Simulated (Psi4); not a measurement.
**CAM-B3LYP/def2-TZVP (core potential) run of SnS (SMILES [S][Sn])**

What is the energy change on altering one bond length of SnS at CAM-B3LYP/def2-TZVP (core potential)? 

The results are computed with Psi4 1.11.

28 further runs of the same task are left out: 25 that didn't finish, 3 set aside as unsound or not needed.

## (1) The structure to begin with

SnS has 2 atoms, charge 0, and is taken as a singlet. SMILES: `[S][Sn]`. The bond length is the measured one.

Bond lengths: S1–Sn2 2.209 Å.

## (2) Energy and gradient at CAM-B3LYP/def2-TZVP (core potential)

calc.dat reads:

```
memory 1.6 GB

molecule molecule1 {
  0 1
  S
  Sn 1 r2

  r2 = 2.209026
  symmetry c1
}

set {
  basis def2-TZVP
  puream true
  e_convergence 1e-09
  d_convergence 1e-08
  scf_type pk
  dft_radial_points 99
  dft_spherical_points 590
}

result, w = gradient("cam-b3lyp", return_wfn=True)
oeprop(w, "LOWDIN_CHARGES", "MAYER_INDICES", "QUADRUPOLE")
print_variables()
```

The run is started by

```bash
$ psi4 calc.dat calc.out -n 1
```

calc.out:

```text
Psi4 1.11 release

gradient() will perform analytic gradient computation.

   => Loading Basis Set <=

    Name: DEF2-TZVP
    Role: ORBITAL
    Keyword: BASIS

    !!!  WARNING: ECP capability is in beta. Please check occupations closely.  !!!

         ---------------------------------------------------------
                                   SCF
                              RKS Reference
                        1 Threads,   1525 MiB Core
         ---------------------------------------------------------

  ==> Geometry <==

    Molecular point group: c1
    Full point group: C_inf_v

    Geometry (in Angstrom), charge = 0, multiplicity = 1:

       Center              X                  Y                   Z               Mass
    ------------   -----------------  -----------------  -----------------  -----------------
         S            0.000000000000     0.000000000000    -1.743989129739    31.972071174400
         SN           0.000000000000     0.000000000000     0.465036870261   119.902201630000

  Running in c1 symmetry.

  Rotational constants: A = ************  B =      0.13686  C =      0.13686 [cm^-1]
  Rotational constants: A = ************  B =   4103.00293  C =   4103.00293 [MHz]
  Nuclear repulsion =   84.322401889267027

  Charge       = 0
  Multiplicity = 1
  Electrons    = 38
  Nalpha       = 19
  Nbeta        = 19

  ==> Algorithm <==

  SCF Algorithm Type is PK.
  DIIS enabled.
  MOM disabled.
  Fractional occupation disabled.
  Guess Type is SAD.
  Energy threshold   = 1.00e-09
  Density threshold  = 1.00e-08
  Integral threshold = 1.00e-12

  ==> Primary Basis <==

  Basis Set: DEF2-TZVP
    Blend: DEF2-TZVP
    Number of shells: 29
    Number of basis functions: 87
    Number of Cartesian functions: 101
    Spherical Harmonics?: true
    Max angular momentum: 3

  Core potential: DEF2-TZVP
    Number of shells: 4
    Number of ECP primitives: 18
    Number of ECP core electrons: 28
    Max angular momentum: 3

  ==> DFT Potential <==

   => LibXC <=

    Version 7.1.2

   => Composite Functional: CAM-B3LYP <=

    CAM-B3LYP Hyb-GGA Exchange-Correlation Functional

    Deriv               =              1
    GGA                 =           TRUE
    Meta                =          FALSE

    Exchange Hybrid     =           TRUE
    MP2 Hybrid          =          FALSE

   => Exchange Functionals <=

    0.3500         Becke 88 [omega = 0.3300]
    0.4600   Short-range recipe for B88 functional - erf [omega = 0.3300]

   => Exact (HF) Exchange <=

    0.4600            HF,LR [omega = 0.3300]
    0.1900               HF

   => Correlation Functionals <=

    0.1900   Vosko, Wilk & Nusair (VWN5)
    0.8100   Lee, Yang & Parr

   => LibXC Density Thresholds  <==

    XC_HYB_GGA_XC_CAM_B3LYP:  1.00E-14

   => Molecular Quadrature <=

    Radial Scheme          =       TREUTLER
    Pruning Scheme         =           NONE
    Nuclear Scheme         =       TREUTLER

    Blocking Scheme        =         OCTREE
    BS radius alpha        =              1
    Pruning alpha          =              1
    Radial Points          =             99
    Spherical Points       =            590
    Total Points           =         109442
    Total Blocks           =            954
    Max Points             =            256
    Max Functions          =             86
    Weights Tolerance      =       1.00E-15

  ==> Integral Setup <==

  Using in-core PK algorithm.
   Calculation information:
      Number of atoms:                   2
      Number of AO shells:              29
      Number of primitives:             56
      Number of atomic orbitals:       101
      Number of basis functions:        87

      Integral cutoff                 1.00e-12
      Number of threads:                 1

  Performing in-core PK
  Using 21986118 doubles for integral storage.
  We computed 88347 shell quartets total.
  Whereas there are 94830 unique shell quartets.

  Computing range-separated integrals for PK
  We computed 88347 wK shell quartets total.
  Whereas there are 94830 wK unique shell quartets.

  ==> DiskJK: Disk-Based J/K Matrices <==

    J tasked:                  Yes
    K tasked:                  Yes
    wK tasked:                 Yes
    Omega:               3.300E-01
    Memory [MiB]:              919
    Schwarz Cutoff:          1E-12

  Cached 100.0% of DFT collocation blocks in 0.220 [GiB].

  Minimum eigenvalue in the overlap matrix is 3.9088413760E-03.
  Reciprocal condition number of the overlap matrix is 9.7188602506E-04.
    Using symmetric orthogonalization.

  ==> Pre-Iterations <==

  SCF Guess: Superposition of Atomic Densities via on-the-fly atomic UHF (no occupation information).

 WARNING: Atomic UHF is not converging! Try casting from a smaller basis or call Rob at CCMST.
   -------------------------
    Irrep   Nso     Nmo
   -------------------------
     A         87      87
   -------------------------
    Total      87      87
   -------------------------

  ==> Iterations <==

                        Total Energy        Delta E     RMS |[F,P]|

   @RKS iter SAD:  -611.01274470854366   -6.11013e+02   0.00000e+00
   @RKS iter   1:  -612.34065539692813   -1.32791e+00   8.02044e-03 DIIS/ADIIS
   @RKS iter   2:  -612.27239549646220    6.82599e-02   8.59360e-03 DIIS/ADIIS
   @RKS iter   3:  -612.51051760013775   -2.38122e-01   2.46072e-03 DIIS/ADIIS
   @RKS iter   4:  -612.53876945030618   -2.82519e-02   4.61965e-04 DIIS/ADIIS
   @RKS iter   5:  -612.53940716381464   -6.37714e-04   1.03056e-04 DIIS/ADIIS
   @RKS iter   6:  -612.53943370496950   -2.65412e-05   2.58544e-05 DIIS
   @RKS iter   7:  -612.53943797848660   -4.27352e-06   6.26866e-06 DIIS
   @RKS iter   8:  -612.53943818405082   -2.05564e-07   1.31097e-06 DIIS
   @RKS iter   9:  -612.53943819643018   -1.23794e-08   3.06887e-07 DIIS
   @RKS iter  10:  -612.53943819803976   -1.60958e-09   1.18058e-07 DIIS
   @RKS iter  11:  -612.53943819844994   -4.10182e-10   3.24039e-08 DIIS
   @RKS iter  12:  -612.53943819847154   -2.16005e-11   6.94111e-09 DIIS
  Energy and wave function converged.

  ==> Post-Iterations <==

   Electrons on quadrature grid:
      Ntotal   =   37.9999996774 ; deviation = -3.226e-07

    Orbital Energies [Eh]
    ---------------------

    Doubly Occupied:

       1A    -88.897294     2A     -7.975034     3A     -5.935154
       4A     -5.934905     5A     -5.934905     6A     -5.195747
       7A     -3.540428     8A     -3.540428     9A     -3.529752
      10A     -1.118883    11A     -1.118883    12A     -1.114380
      13A     -1.110451    14A     -1.110451    15A     -0.743494
      16A     -0.495538    17A     -0.316163    18A     -0.311951
      19A     -0.311951

    Virtual:

      20A     -0.058137    21A     -0.058137    22A      0.042687
      23A      0.123516    24A      0.123516    25A      0.166610
      26A      0.188846    27A      0.203269    28A      0.203269
      29A      0.243892    30A      0.250695    31A      0.250695
      32A      0.371770    33A      0.371770    34A      0.423207
      35A      0.453496    36A      0.453496    37A      0.534438
      38A      0.542361    39A      0.542361    40A      0.732409
      41A      0.732409    42A      0.772300    43A      0.772300
      44A      0.806438    45A      0.806438    46A      0.809189
      47A      0.908048    48A      1.000106    49A      1.000106
      50A      1.023981    51A      1.140844    52A      1.140844
      53A      1.150290    54A      1.150290    55A      1.350795
      56A      1.567757    57A      1.567758    58A      1.636928
      59A      1.636928    60A      1.694115    61A      1.763351
      62A      1.763351    63A      1.799957    64A      1.799957
      65A      1.911622    66A      1.911622    67A      1.915721
      68A      2.110599    69A      2.110599    70A      2.297862
      71A      2.297862    72A      2.300253    73A      2.347870
      74A      2.347871    75A      2.440503    76A      2.440504
      77A      2.709942    78A      3.376830    79A      8.925867
      80A      8.925867    81A      9.206471    82A     18.431832
      83A     36.097967    84A     36.749537    85A     36.749537
      86A     37.047412    87A    112.692159

    Final Occupation by Irrep:
              A
    DOCC [    19 ]
    NA   [    19 ]
    NB   [    19 ]

  @RKS Final Energy:  -612.53943819847154

   => Energetics <=

    Nuclear Repulsion Energy =             84.3224018892670273
    One-Electron Energy =               -1094.9829457856694717
    Two-Electron Energy =                 430.8319446067910121
    DFT Exchange-Correlation Energy =     -32.7108389088600973
    Empirical Dispersion Energy =           0.0000000000000000
    VV10 Nonlocal Energy =                  0.0000000000000000
    Total Energy =                       -612.5394381984715437

Computation Completed

Properties will be evaluated at   0.000000,   0.000000,   0.000000 [a0]

Properties computed using the SCF density matrix

 Multipole Moments:

 ------------------------------------------------------------------------------------
     Multipole            Electronic (a.u.)      Nuclear  (a.u.)        Total (a.u.)
 ------------------------------------------------------------------------------------

 L = 1.  Multiply by 2.5417464519 to convert [e a0] to [Debye]
 Dipole X            :          0.0000001            0.0000000            0.0000001
 Dipole Y            :          0.0000001            0.0000000            0.0000001
 Dipole Z            :         34.8148696          -33.3971580            1.4177115
 Magnitude           :                                                    1.4177115

 ------------------------------------------------------------------------------------

	total time  =          5 seconds =       0.08 minutes

         ------------------------------------------------------------
                                   SCF GRAD
         ------------------------------------------------------------

  ==> Geometry <==

    Molecular point group: c1
    Full point group: C_inf_v

    Geometry (in Angstrom), charge = 0, multiplicity = 1:

       Center              X                  Y                   Z               Mass
    ------------   -----------------  -----------------  -----------------  -----------------
         S            0.000000000000     0.000000000000    -1.743989129739    31.972071174400
         SN           0.000000000000     0.000000000000     0.465036870261   119.902201630000

  Nuclear repulsion =   84.322401889267027

  ==> Basis Set <==

  Basis Set: DEF2-TZVP
    Blend: DEF2-TZVP
    Number of shells: 29
    Number of basis functions: 87
    Number of Cartesian functions: 101
    Spherical Harmonics?: true
    Max angular momentum: 3

  Core potential: DEF2-TZVP
    Number of shells: 4
    Number of ECP primitives: 18
    Number of ECP core electrons: 28
    Max angular momentum: 3

  ==> DirectJKGrad: Integral-Direct SCF Gradients <==

    Gradient:                    1
    J tasked:                  Yes
    K tasked:                  Yes
    wK tasked:                 Yes
    Omega:               3.300E-01
    Integrals threads:           1
    Schwarz Cutoff:          1E-12

  ==> DFT Potential <==

   => LibXC <=

    Version 7.1.2

   => Composite Functional: CAM-B3LYP <=

    CAM-B3LYP Hyb-GGA Exchange-Correlation Functional

    Deriv               =              1
    GGA                 =           TRUE
    Meta                =          FALSE

    Exchange Hybrid     =           TRUE
    MP2 Hybrid          =          FALSE

   => Exchange Functionals <=

    0.3500         Becke 88 [omega = 0.3300]
    0.4600   Short-range recipe for B88 functional - erf [omega = 0.3300]

   => Exact (HF) Exchange <=

    0.4600            HF,LR [omega = 0.3300]
    0.1900               HF

   => Correlation Functionals <=

    0.1900   Vosko, Wilk & Nusair (VWN5)
    0.8100   Lee, Yang & Parr

   => LibXC Density Thresholds  <==

    XC_HYB_GGA_XC_CAM_B3LYP:  1.00E-14

   => Molecular Quadrature <=

    Radial Scheme          =       TREUTLER
    Pruning Scheme         =           NONE
    Nuclear Scheme         =       TREUTLER

    Blocking Scheme        =         OCTREE
    BS radius alpha        =              1
    Pruning alpha          =              1
    Radial Points          =             99
    Spherical Points       =            590
    Total Points           =         109442
    Total Blocks           =            954
    Max Points             =            256
    Max Functions          =             86
    Weights Tolerance      =       1.00E-15

  -Total Gradient:
     Atom            X                  Y                   Z
    ------   -----------------  -----------------  -----------------
       1       -0.000000000578    -0.000000002315    -0.006677649895
       2        0.000000000579     0.000000002315     0.006676711848

	total time  =          7 seconds =       0.12 minutes

Properties will be evaluated at   0.000000,   0.000000,   0.000000 [a0]
OEProp: No title given, name of density matrix used for the following properties is 'SCF density'

 Multipole Moments:

 ------------------------------------------------------------------------------------
     Multipole            Electronic (a.u.)      Nuclear  (a.u.)        Total (a.u.)
 ------------------------------------------------------------------------------------

 L = 1.  Multiply by 2.5417464519 to convert [e a0] to [Debye]
 Dipole X            :          0.0000001            0.0000000            0.0000001
 Dipole Y            :          0.0000001            0.0000000            0.0000001
 Dipole Z            :         34.8148696          -33.3971580            1.4177115
 Magnitude           :                                                    1.4177115

 L = 2.  Multiply by 1.3450342976 to convert [e a0^2] to [Debye ang]
 Quadrupole XX       :        -26.9796989            0.0000000          -26.9796989
 Quadrupole XY       :         -0.0000001            0.0000000           -0.0000001
 Quadrupole XZ       :         -0.0000003            0.0000000           -0.0000003
 Quadrupole YY       :        -26.9796975            0.0000000          -26.9796975
 Quadrupole YZ       :          0.0000002            0.0000000            0.0000002
 Quadrupole ZZ       :       -222.3907191          190.7722602          -31.6184588
 Traceless XX        :         65.1370063          -63.5907534            1.5462529
 Traceless YY        :         65.1370076          -63.5907534            1.5462542
 Traceless ZZ        :       -130.2740139          127.1815068           -3.0925071

 ------------------------------------------------------------------------------------
  Lowdin Charges: (a.u.)
   Center  Symbol    Alpha    Beta     Spin     Total
       1     S     8.04438  8.04438  0.00000 -0.08876
       2    SN    10.95562 10.95562  0.00000  0.08876

  Total alpha = 19.00000, Total beta = 19.00000, Total charge = -0.00000

  Mayer Bond Indices:

  Irrep: 1 Size: 2 x 2

                 1                   2

    1     0.00000000000000     2.27151939255832
    2     2.27151939255832     0.00000000000000

  Atomic Valences:

 #  #
 Irrep: 1
      1:    2.271519392558315
      2:    2.271519392558315

  Variable Map:
  ----------------------------------------------------------------------------
  "CURRENT ENERGY"              =>    -612.539438198472
  "CURRENT REFERENCE ENERGY"    =>    -612.539438198472
  "DD SOLVATION ENERGY"         =>       0.000000000000
  "DFT FUNCTIONAL TOTAL ENERGY" =>    -612.539438198472
  "DFT TOTAL ENERGY"            =>    -612.539438198472
  "DFT VV10 ENERGY"             =>       0.000000000000
  "DFT XC ENERGY"               =>     -32.710838908860
  "GRID ELECTRONS ALPHA"        =>      18.999999838692
  "GRID ELECTRONS BETA"         =>      18.999999838692
  "GRID ELECTRONS TOTAL"        =>      37.999999677385
  "NUCLEAR REPULSION ENERGY"    =>      84.322401889267
  "ONE-ELECTRON ENERGY"         =>   -1094.982945785669
  "PCM POLARIZATION ENERGY"     =>       0.000000000000
  "PE ENERGY"                   =>       0.000000000000
  "SCF ITERATION ENERGY"        =>    -612.539438198472
  "SCF ITERATIONS"              =>      12.000000000000
  "SCF TOTAL ENERGY"            =>    -612.539438198472
  "TWO-ELECTRON ENERGY"         =>     430.831944606791
  "XC GRID RADIAL POINTS"       =>      99.000000000000
  "XC GRID SPHERICAL POINTS"    =>     590.000000000000
  "XC GRID TOTAL POINTS"        =>  109442.000000000000

  Array Variable Map:
  ----------------------------------------------------------------------------
  "CURRENT DIPOLE"              =>       0.000000100518 ... 1.417711529720 1 by 3
  "CURRENT GRADIENT"            =>      -0.000000000578 ... 0.006676711848 2 by 3
  "DFT TOTAL GRADIENT"          =>      -0.000000000578 ... 0.006676711848 2 by 3
  "DIPOLE"                      =>       0.000000100518 ... 1.417711529720 1 by 3
  "QUADRUPOLE"                  =>     -26.979698881123 ... -31.618458809837 1 by 6
  "SCF DIPOLE"                  =>       0.000000100518 ... 1.417711529720 1 by 3
  "SCF TOTAL ENERGIES"          =>    -611.012744708544 ... -612.539438198472 1 by 13
  "SCF TOTAL GRADIENT"          =>      -0.000000000578 ... 0.006676711848 2 by 3

    Psi4 run time: 0:00:12.20
```

It took 13 s on 1 thread of Intel Xeon 6975P-C (Granite Rapids), shared host; peak memory 0.62 GiB.

(Part 1 of 2 ends here.)
